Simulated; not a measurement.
**One shape, several levels: C6H4F2 (1,3-difluorobenzene)**

Aim: a comparison of 6 runs (HF/STO-3G, HF/6-31G*, B3LYP/6-31G*, BLYP/6-31G*, CAM-B3LYP/6-31G*, CCSD(T)/6-31G*) of C6H4F2 (1,3-difluorobenzene). 

Program for the calculation: unnamed code.

33 further runs of the same task are left out: 33 set aside as unsound or not needed. Runs told in other sessions of the task aren't counted.

## (1) The system as given

The species is C6H4F2 (12 atoms), meant as a singlet with charge 0. SMILES: `Fc1cccc(F)c1`. The C4–H10 distance was set to 1.625 Å, away from the relaxed value. At this shape a bond of the SMILES string is far longer than usual.

Bond lengths: F1–C2 1.336 Å, C2–C3 1.382 Å, C3–C4 1.387 Å, C4–C5 1.387 Å, C5–C6 1.382 Å, C6–F7 1.336 Å, C2–C8 1.381 Å, C6–C8 1.381 Å, C3–H9 1.082 Å, C5–H11 1.082 Å, C8–H12 1.082 Å. Some angles: F1–C2–C3 119.1°, F1–C2–C8 118.3°, C3–C2–C8 122.6°, C2–C3–C4 118.2°, C3–C4–C5 121.1°, C4–C5–C6 118.2°, C5–C6–F7 119.1°, C5–C6–C8 122.6°, F7–C6–C8 118.3°, C2–C8–C6 117.2°. A long bond or contact: C4–H10 1.625 Å.

## (2) A single-point energy at HF/STO-3G (run 1)

Contents of in.yaml:

```yaml
crystal:
  periodic: [false, false, false]
  atoms:
    - symbol: F
      position_ang: [0.242623, -1.946587, 2.259486]
    - symbol: C
      position_ang: [-0.053657, -1.138867, 1.236986]
    - symbol: C
      position_ang: [0.925693, -0.302637, 0.736796]
    - symbol: C
      position_ang: [0.599683, 0.528353, -0.324334]
    - symbol: C
      position_ang: [-0.673777, 0.524583, -0.873034]
    - symbol: C
      position_ang: [-1.615027, -0.331367, -0.334504]
    - symbol: F
      position_ang: [-2.847507, -0.348457, -0.850664]
    - symbol: C
      position_ang: [-1.335047, -1.176267, 0.722036]
    - symbol: H
      position_ang: [1.914903, -0.310757, 1.175256]
    - symbol: H
      position_ang: [1.729470, 1.523770, -0.935360]
    - symbol: H
      position_ang: [-0.942827, 1.167203, -1.700974]
    - symbol: H
      position_ang: [-2.087087, -1.838857, 1.128756]
basis:
  gaussian: {orbitals: STO-3G}
hamiltonian: {xc: hf}
accuracy: high
output: {orbitals: {seedname: orbitals}}
```

Started as:

```sh
$ dft run in.yaml --threads 1 --pin off --max-ram 3480MiB --events-out events.jsonl --progress --plain --runs-dir runs
```

The program printed:

```text
Warning: RAYON_NUM_THREADS=1 ignored (pool sized by the plan → 1); use --threads N
Functional definition: HF
  name "HF"
  exchange = exact_x
  correlation = 0
979 factors; integrals over basis functions are off by at most 1.2e-8 eV
mean field evaluation 1: about -11497.9330 eV, gradient 3.1e1 eV
mean field evaluation 2: about -11498.2629 eV, gradient 3.1e1 eV
mean field evaluation 4: about -11501.8689 eV, gradient 2.4e0 eV
mean field evaluation 8: about -11501.8958 eV, gradient 4.0e-4 eV
mean field -11501.89577142 eV, -422.6868733347 hartree, gradient 2.2e-8 eV, S^2 0.000000; 0 other end points of the search recorded, 0 dependent functions left out
reference -11501.89577142 eV, -422.6868733347 hartree; 29, 29 occupied and 15, 15 virtual orbitals, 979 factors
Total energy: -11501.89577142 eV, -422.6868733347 hartree
```

It took 0.74 s on 1 thread of Arm Neoverse V2, shared host; peak memory 0.1 GiB.

## (3) The energy at HF/6-31G(d) (spherical functions) (run 2)

Contents of run.yaml:

```yaml
crystal:
  periodic: [false, false, false]
  atoms:
    - {symbol: F, position_ang: [0.242623, -1.946587, 2.259486]}
    - {symbol: C, position_ang: [-0.053657, -1.138867, 1.236986]}
    - {symbol: C, position_ang: [0.925693, -0.302637, 0.736796]}
    - {symbol: C, position_ang: [0.599683, 0.528353, -0.324334]}
    - {symbol: C, position_ang: [-0.673777, 0.524583, -0.873034]}
    - {symbol: C, position_ang: [-1.615027, -0.331367, -0.334504]}
    - {symbol: F, position_ang: [-2.847507, -0.348457, -0.850664]}
    - {symbol: C, position_ang: [-1.335047, -1.176267, 0.722036]}
    - {symbol: H, position_ang: [1.914903, -0.310757, 1.175256]}
    - {symbol: H, position_ang: [1.729470, 1.523770, -0.935360]}
    - {symbol: H, position_ang: [-0.942827, 1.167203, -1.700974]}
    - {symbol: H, position_ang: [-2.087087, -1.838857, 1.128756]}
basis:
  gaussian:
    orbitals: 6-31G_st_-spherical.json
total_charge: 0
hamiltonian:
  xc: hf
accuracy: high
output:
  orbitals: {seedname: orbitals}
```

The basis set 6-31G* is read from a file made from the Basis Set Exchange's data (not shown).

Started as:

```sh
$ dft run run.yaml --threads 1 --pin off --max-ram 3480MiB --events-out events.jsonl --progress --plain --runs-dir runs
```

The program printed:

```text
Warning: RAYON_NUM_THREADS=1 ignored (pool sized by the plan → 1); use --threads N
Functional definition: HF
  name "HF"
  exchange = exact_x
  correlation = 0
2918 factors; integrals over basis functions are off by at most 7.4e-9 eV
mean field evaluation 1: about -11651.2931 eV, gradient 3.5e1 eV
mean field evaluation 2: about -11651.4522 eV, gradient 3.6e1 eV
mean field evaluation 4: about -11654.8754 eV, gradient 4.7e0 eV
mean field evaluation 8: about -11654.9449 eV, gradient 1.5e-1 eV
mean field -11654.94510707 eV, -428.3113326793 hartree, gradient 3.3e-8 eV, S^2 0.000000; 0 other end points of the search recorded, 0 dependent functions left out
reference -11654.94510707 eV, -428.3113326793 hartree; 29, 29 occupied and 91, 91 virtual orbitals, 2918 factors
Total energy: -11654.94510707 eV, -428.3113326793 hartree
```

It took 7.8 s on 1 thread of Arm Neoverse V2, shared host; peak memory 0.46 GiB.

Runs 3 to 5 aren't shown in full; the table further down has their settings and results.

## (4) A single-point energy at CCSD(T)/6-31G(d) (spherical functions) (run 6)

Contents of job.yaml:

```yaml
crystal:
  periodic: [false, false, false]
  atoms:
    - {symbol: F, position_ang: [0.242623, -1.946587, 2.259486]}
    - {symbol: C, position_ang: [-0.053657, -1.138867, 1.236986]}
    - {symbol: C, position_ang: [0.925693, -0.302637, 0.736796]}
    - {symbol: C, position_ang: [0.599683, 0.528353, -0.324334]}
    - {symbol: C, position_ang: [-0.673777, 0.524583, -0.873034]}
    - {symbol: C, position_ang: [-1.615027, -0.331367, -0.334504]}
    - {symbol: F, position_ang: [-2.847507, -0.348457, -0.850664]}
    - {symbol: C, position_ang: [-1.335047, -1.176267, 0.722036]}
    - {symbol: H, position_ang: [1.914903, -0.310757, 1.175256]}
    - {symbol: H, position_ang: [1.729470, 1.523770, -0.935360]}
    - {symbol: H, position_ang: [-0.942827, 1.167203, -1.700974]}
    - {symbol: H, position_ang: [-2.087087, -1.838857, 1.128756]}
basis:
  gaussian:
    orbitals: 6-31G_st_-spherical.json
correlation:
  method: ccsd_t
  frozen_orbitals: {C: 1, F: 1, H: 0}
accuracy: high
scf:
  omitted_lower_state_checks: [cluster_reference, increment]
```

The basis set 6-31G* is read from a file made from the Basis Set Exchange's data (not shown).

Started as:

```sh
$ dft run job.yaml --threads 1 --pin off --max-ram 3480MiB --events-out events.jsonl --progress --plain --runs-dir runs
```

The program printed, shortened:

```text
Warning: RAYON_NUM_THREADS=1 ignored (pool sized by the plan → 1); use --threads N
Functional definition: HF
  name "HF"
[...]
2918 factors; integrals over basis functions are off by at most 7.4e-9 eV
[...]
mean field -11654.94510707 eV, -428.3113326793 hartree, gradient 3.3e-8 eV, S^2 0.000000; 0 other end points of the search recorded, 0 dependent functions left out; unrestricted orbitals would lower it
8 core orbitals not correlated: weight in the atoms' cores, before any rotation towards them, 1.000 or more for the frozen orbitals, at most 0.000 for the correlated occupied ones
reference -11654.94510707 eV, -428.3113326793 hartree; 21, 21 occupied and 91, 91 virtual orbitals, 2918 factors
second order -29.66471908 eV of doubles, -0.00000000 eV of singles
cycle   1  -29.51940450 eV  change    1.5e-1 eV  update   1.4e-1
[...]
cycle  23  -30.61621999 eV  change   5.4e-11 eV  update   1.0e-9
perturbative correction -1.20317326 eV, -0.0442158019 hartree
Total energy: -11686.76450032 eV, -429.4806738132 hartree
Checks for a lower state left out: cluster_reference, increment
```

Run time: 2.9 min. Hardware: 1 thread of Arm Neoverse V2, shared host; peak memory 1.4 GiB.

## (5) Overview of the runs

| run | level | frozen core orbitals | energy (Eh) | HOMO energy (eV) | LUMO energy (eV) | HOMO–LUMO gap (eV) | wall time |
| --- | --- | --- | --- | --- | --- | --- | --- |
| 1 | HF/STO-3G | – | -422.686873 | -7.50 | 6.95 | 14.45 | 0.74 s |
| 2 | HF/6-31G* (spherical functions) | – | -428.311333 | -9.54 | 3.34 | 12.88 | 7.8 s |
| 3 | B3LYP/6-31G* (spherical functions) | – | -430.630734 | -6.90 | -0.66 | 6.25 | 17 s |
| 4 | BLYP/6-31G* (spherical functions) | – | -430.516845 | -5.76 | -1.26 | 4.51 | 13 s |
| 5 | CAM-B3LYP/6-31G* (spherical functions) | – | -430.449572 | -8.36 | 0.82 | 9.18 | 19 s |
| 6 | CCSD(T)/6-31G* (spherical functions) | 8 | -429.480674 | – | – | – | 2.9 min |

## (6) Results

| quantity | value |
| --- | --- |
| run 6: total energy | -429.48067 Eh |
| run 6: correlation energy (8 core orbitals frozen) | -1169.3 mEh |
| run 6: (T) correction | -44.22 mEh |
| run 6: T1 diagnostic | 0.013 |

What this shows: Over runs 1, 2, 3, 4, 5 the HOMO–LUMO gap runs from 4.51 eV (BLYP/6-31G*) to 14.45 eV (HF/STO-3G). The two ends differ in method and basis. Totals of different functionals can't be ranked against each other. In run 6 the log says that unrestricted orbitals would lower the reference, so the values rest on an unstable closed-shell determinant (other closed-shell runs at this shape may share the fault). In run 1 the basis is minimal, so the values are rough. In all runs a closed-shell determinant meets a far-stretched bond; if it breaks into open shells, such a determinant describes it badly, and no broken-symmetry solution was shown. All runs together took 3.9 min, the longest 2.9 min.
